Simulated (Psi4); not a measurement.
**Be3O3 ((BeO)3 ring): M06-2X/def2-SVP**

Aim: the vertical ionisation energy of Be3O3 ((BeO)3 ring) at M06-2X/def2-SVP, from 2 runs. 

Program for the calculation: Psi4 1.11.

2 further runs of the same task are left out: 2 set aside as unsound or not needed.

### 1 The molecule

Be3O3 has 6 atoms, charge 0, and is taken as a singlet. The shape comes from GFN2-xTB, which is rough for such elements, and wasn't checked as a minimum.

Bond lengths: Be1–O2 1.427 Å, O2–Be3 1.427 Å, Be3–O4 1.427 Å, O4–Be5 1.427 Å, Be1–O6 1.427 Å, Be5–O6 1.427 Å. Angles: Be1–O2–Be3 105.8°, O2–Be1–O6 134.2°, O2–Be3–O4 134.2°, Be3–O4–Be5 105.7°, O4–Be5–O6 134.3°, Be1–O6–Be5 105.7°.

### 2 Energy and forces at M06-2X/def2-SVP

File calc.inp:

```
memory 1600 MB

molecule {
  0 1
  Be    -1.301580    -0.162320     0.079800
  O     -0.636430    -1.281570    -0.504670
  Be     0.750950    -0.947660    -0.516510
  O      1.503830     0.188080    -0.092760
  Be     0.550580     1.108890     0.436810
  O     -0.867340     1.094580     0.597320
  symmetry c1
  no_reorient
  no_com
}

set {
  basis def2-SVP
  puream true
  e_convergence 1e-09
  d_convergence 1e-08
  scf_type pk
  dft_radial_points 99
  dft_spherical_points 590
}

e_tot, wfn = gradient("m06-2x", return_wfn=True)
oeprop(wfn, "QUADRUPOLE", "DIPOLE", "LOWDIN_CHARGES", title="M06-2X")
print_variables()
```

Launch:

```bash
$ psi4 -n 1 calc.inp calc.out
```

calc.out:

```text
[...]
  Running in c1 symmetry.
[...]
  Nuclear repulsion =  138.932662911041888
[...]
  Multiplicity = 1
[...]
  Nalpha       = 18
  Nbeta        = 18
[...]
    Number of basis functions: 69
[...]
   @RKS iter   1:  -269.29135028899555   -8.18809e-01   1.77896e-02 ADIIS/DIIS
[...]
   @RKS iter  10:  -269.89205845914393   -1.00613e-11   3.73580e-09 DIIS
[...]
    Orbital Energies [Eh]
    ---------------------
    Doubly Occupied:
       1A    -19.590345     2A    -19.590305     3A    -19.590266
       4A     -4.264025     5A     -4.263646     6A     -4.263604
       7A     -1.045975     8A     -1.026679     9A     -1.026538
      10A     -0.489002    11A     -0.482286    12A     -0.477353
      13A     -0.477282    14A     -0.440068    15A     -0.384529
      16A     -0.384268    17A     -0.375514    18A     -0.375426
[...]
  @RKS Final Energy:  -269.89205845914393
   => Energetics <=
    Nuclear Repulsion Energy =            138.9326629110418878
    One-Electron Energy =                -646.8282551762140429
    Two-Electron Energy =                 254.6714804855827481
    DFT Exchange-Correlation Energy =     -16.6679466795545714
    Empirical Dispersion Energy =           0.0000000000000000
    VV10 Nonlocal Energy =                  0.0000000000000000
    Total Energy =                       -269.8920584591439251
[...]
  -Total Gradient:
     Atom            X                  Y                   Z
    ------   -----------------  -----------------  -----------------
       1        0.001674204535     0.000383882052    -0.000019700977
       2        0.018861542019     0.037821912283     0.014845000552
       3       -0.000866734931     0.001197608693     0.000709166129
       4       -0.044213175790    -0.005669678722     0.002591590604
       5       -0.000876653727    -0.001487872764    -0.000527455315
       6        0.025421901171    -0.032255919203    -0.017604222992
[...]
 Multipole Moments:
 ------------------------------------------------------------------------------------
     Multipole            Electronic (a.u.)      Nuclear  (a.u.)        Total (a.u.)
 ------------------------------------------------------------------------------------
 L = 1.  Multiply by 2.5417464519 to convert [e a0] to [Debye]
 Dipole X            :         -0.0008219            0.0005291           -0.0002927
 Dipole Y            :         -0.0121274            0.0082392           -0.0038882
 Dipole Z            :          0.0009568           -0.0009071            0.0000497
 Magnitude           :                                                    0.0038995
 L = 2.  Multiply by 1.3450342976 to convert [e a0^2] to [Debye ang]
 Quadrupole XX       :       -156.0903157          134.2552923          -21.8350233
 Quadrupole XY       :         -5.8860376            5.8330300           -0.0530075
[...]
```

Wall time 28 s (1 thread of AMD EPYC 7R43 (Zen 3), shared host); peak memory 0.97 GiB.

### 3 The doublet cation, same level

File run_ase.py:

```python
import numpy as np
from ase.calculators.psi4 import Psi4
from ase import Atoms

mol = Atoms(['Be', 'O', 'Be', 'O', 'Be', 'O'], positions=[
    [-1.301580, -0.162320, 0.079800],
    [-0.636430, -1.281570, -0.504670],
    [0.750950, -0.947660, -0.516510],
    [1.503830, 0.188080, -0.092760],
    [0.550580, 1.108890, 0.436810],
    [-0.867340, 1.094580, 0.597320],
])
calc = Psi4(atoms=mol, method='m06-2x', basis='def2-SVP', memory='1600MB', num_threads=1, charge=1, multiplicity=2, label='be3o3', reference='uks')
calc.psi4.set_options({'puream': True, 'e_convergence': 1e-09, 'd_convergence': 1e-08, 'scf_type': 'pk', 'dft_radial_points': 99, 'dft_spherical_points': 590, 'maxiter': 200})
mol.calc = calc

forces = mol.get_forces()
print(f'energy: {mol.get_potential_energy():.6f} eV')
print('forces / eV A^-1')
print(np.round(forces, 5))
```

Launch:

```bash
$ python run_ase.py
```

be3o3.dat, cut to the lines that bear on the results:

```text
[...]
  Running in c1 symmetry.
[...]
  Nuclear repulsion =  138.932662911041859
[...]
  Multiplicity = 2
[...]
  Nalpha       = 18
  Nbeta        = 17
[...]
    Number of basis functions: 69
[...]
   @UKS iter   1:  -269.10810637997594   -6.35565e-01   1.37029e-02 DIIS/ADIIS
[...]
   @UKS iter  30:  -269.47267284745590   -5.46265e-11   5.92689e-09 DIIS
[...]
   @S^2 Observed:                7.778732946E-01
[...]
  @UKS Final Energy:  -269.47267284745590
   => Energetics <=
    Nuclear Repulsion Energy =            138.9326629110418594
    One-Electron Energy =                -636.8648052811174693
    Two-Electron Energy =                 244.9462505803040813
    DFT Exchange-Correlation Energy =     -16.4867810576843432
    Empirical Dispersion Energy =           0.0000000000000000
    VV10 Nonlocal Energy =                  0.0000000000000000
    Total Energy =                       -269.4726728474558968
[...]
 Multipole Moments:
 ------------------------------------------------------------------------------------
     Multipole            Electronic (a.u.)      Nuclear  (a.u.)        Total (a.u.)
 ------------------------------------------------------------------------------------
 L = 1.  Multiply by 2.5417464519 to convert [e a0] to [Debye]
 Dipole X            :          0.4476027            0.0000675            0.4476702
 Dipole Y            :         -0.5803527            0.0013373           -0.5790154
 Dipole Z            :         -0.3114160           -0.0001288           -0.3115448
 Magnitude           :                                                    0.7954417
[...]
  -Total Gradient:
     Atom            X                  Y                   Z
    ------   -----------------  -----------------  -----------------
       1        0.044684896383    -0.045837954553    -0.026014498776
       2        0.001871181779     0.060474469588     0.027217123573
       3       -0.025235084429     0.031246030535     0.016962491361
       4       -0.062072083363     0.016293985358     0.014796371712
       5        0.033443933937    -0.053137264897    -0.028003419788
       6        0.007297237796    -0.009026777973    -0.004952503759
[...]
```

Standard output:

```text
energy: -7332.724924 eV
forces / eV A^-1
[[-2.29779  2.35708  1.33772]
 [-0.09622 -3.10972 -1.39956]
 [ 1.29764 -1.60674 -0.87225]
 [ 3.19187 -0.83787 -0.76086]
 [-1.71976  2.73243  1.43999]
 [-0.37524  0.46418  0.25467]]
```

Run time: 1.8 min. Hardware: 1 thread of AMD EPYC 7R43 (Zen 3), shared host; peak memory 0.98 GiB.

### 4 Results

Level: M06-2X/def2-SVP.

```
                                          quantity          value
                       singlet Be3O3: total energy  -269.89206 Eh
                      singlet Be3O3: dipole moment         0.01 D
                        singlet Be3O3: HOMO energy      -10.22 eV
                        singlet Be3O3: LUMO energy       -0.81 eV
                      singlet Be3O3: HOMO–LUMO gap        9.41 eV
           singlet Be3O3: largest force on an atom     2.303 eV/Å
                      doublet cation: total energy  -269.47267 Eh
doublet cation: HOMO energy (highest over α and β)      -16.02 eV
 doublet cation: LUMO energy (lowest over α and β)      -12.76 eV
                              doublet cation: ⟨S²⟩          0.778
          doublet cation: largest force on an atom     3.553 eV/Å
vertical ionisation energy (to the doublet cation)      11.412 eV
```

The vertical ionisation energy comes to 11.41 eV (1101 kJ/mol). The largest force (singlet Be3O3) is 2.30 eV/Å: the shape isn't a stationary point for this species at this level. The negative HOMO energy of the first species, 10.22 eV, lies 1.20 eV below that difference.
